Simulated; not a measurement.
# AlGaHCl+ (doublet): trial inputs and their diagnosis

2 inputs are run for AlGaHCl+ (doublet) as typed; the log has to tell whether the result can be used and what must change.

Computed with an electronic-structure code, Gaussian basis. Level: the settings change from run to run.

24 further runs of the same task are left out: 1 for a known fault of the program, 11 that didn't finish, 12 set aside as unsound or not needed.

### Step 1. The system

The geometry is a PBE0/def2-TZVP stationary point (not a proven minimum) of the parent state, kept for this charge and spin. No spin-orbit coupling is included. The filled d shell of Ga may be among the frozen orbitals whatever the setting's name suggests; the logs give the count.

4 atoms, charge 1, spin multiplicity 2.

Atoms are counted from 1 here; the program's logs count them from 0.

Bond lengths: Al1–Ga2 2.481 Å, Ga2–Cl3 2.167 Å, Ga2–H4 1.565 Å. Angles: Al1–Ga2–Cl3 111.1°, Al1–Ga2–H4 129.5°, Cl3–Ga2–H4 119.4°.

As a file:

| atom | x (Å) | y (Å) | z (Å) |
| --- | --- | --- | --- |
| Al1 | 0.00000 | -0.73165 | 2.13439 |
| Ga2 | 0.00000 | 0.60056 | 0.04191 |
| Cl3 | 0.00000 | -0.68550 | -1.70257 |
| H4 | 0.00000 | 2.15423 | -0.14844 |

### Step 2. Attempt 1

in.yaml reads:

```yaml
crystal:
  periodic: [false, false, false]
  atoms:
    - {symbol: Al, position_ang: [0.000000, -0.731650, 2.134388]}
    - {symbol: Ga, position_ang: [0.000000, 0.600560, 0.041906]}
    - {symbol: Cl, position_ang: [0.000000, -0.685503, -1.702572]}
    - {symbol: H, position_ang: [0.000000, 2.154230, -0.148441]}
basis:
  gaussian: {orbitals: cc-pVDZ}
total_charge: 1
magnetization: {spin_polarized: false, initial_magnetization: 1}
hamiltonian: {xc: pbe}
correlation: {method: sc_nevpt2, electrons: valence, active_space: {window: {electrons: 3, orbitals: 3}}}
accuracy: high
```

On the command line:

```bash
> dft run in.yaml --threads 1 --pin off --events-out ev --progress --plain --max-ram 2393MiB
```

The log of the run:

```text
Error: invalid value for `correlation.active_space`: it starts from restricted Hartree–Fock orbitals; set hamiltonian.xc: hf without magnetization.spin_polarized
```

Wall time 0.03 s (1 thread of Arm Neoverse V2, shared host).

What is wrong: The run was refused. An active space is asked on a functional's orbitals. To mend it, start from Hartree-Fock.

### Step 3. Attempt 2

in.yaml reads:

```yaml
crystal:
  periodic: [false, false, false]
  atoms:
    - {symbol: Al, position_ang: [0.000000, -0.731650, 2.134388]}
    - {symbol: Ga, position_ang: [0.000000, 0.600560, 0.041906]}
    - {symbol: Cl, position_ang: [0.000000, -0.685503, -1.702572]}
    - {symbol: H, position_ang: [0.000000, 2.154230, -0.148441]}
basis:
  gaussian: {orbitals: cc-pVDZ, fitting: {mean_field: def2-universal-jkfit}}
total_charge: 1
correlation: {active_space: {window: {electrons: 3, orbitals: 3}}}
magnetization: {spin_polarized: true, initial_magnetization: 1}
```

Same command.

The log of the run:

```text
Error: invalid value for `correlation.active_space`: it starts from restricted Hartree–Fock orbitals; set hamiltonian.xc: hf without magnetization.spin_polarized
```

Wall time 0.03 s (1 thread of Arm Neoverse V2, shared host).

Diagnosis: The run was refused. An active space is asked on unrestricted orbitals. Cure: drop spin_polarized: true.

### Step 4. How the runs ended

| attempt | level | ended | cause | time |
| --- | --- | --- | --- | --- |
| 1 | NEVPT2(3,3)/cc-pVDZ | refused | an active space is asked on a functional's orbitals | 0.03 s |
| 2 | CASSCF(3,3)/cc-pVDZ | refused | an active space is asked on unrestricted orbitals | 0.03 s |

2 refused.
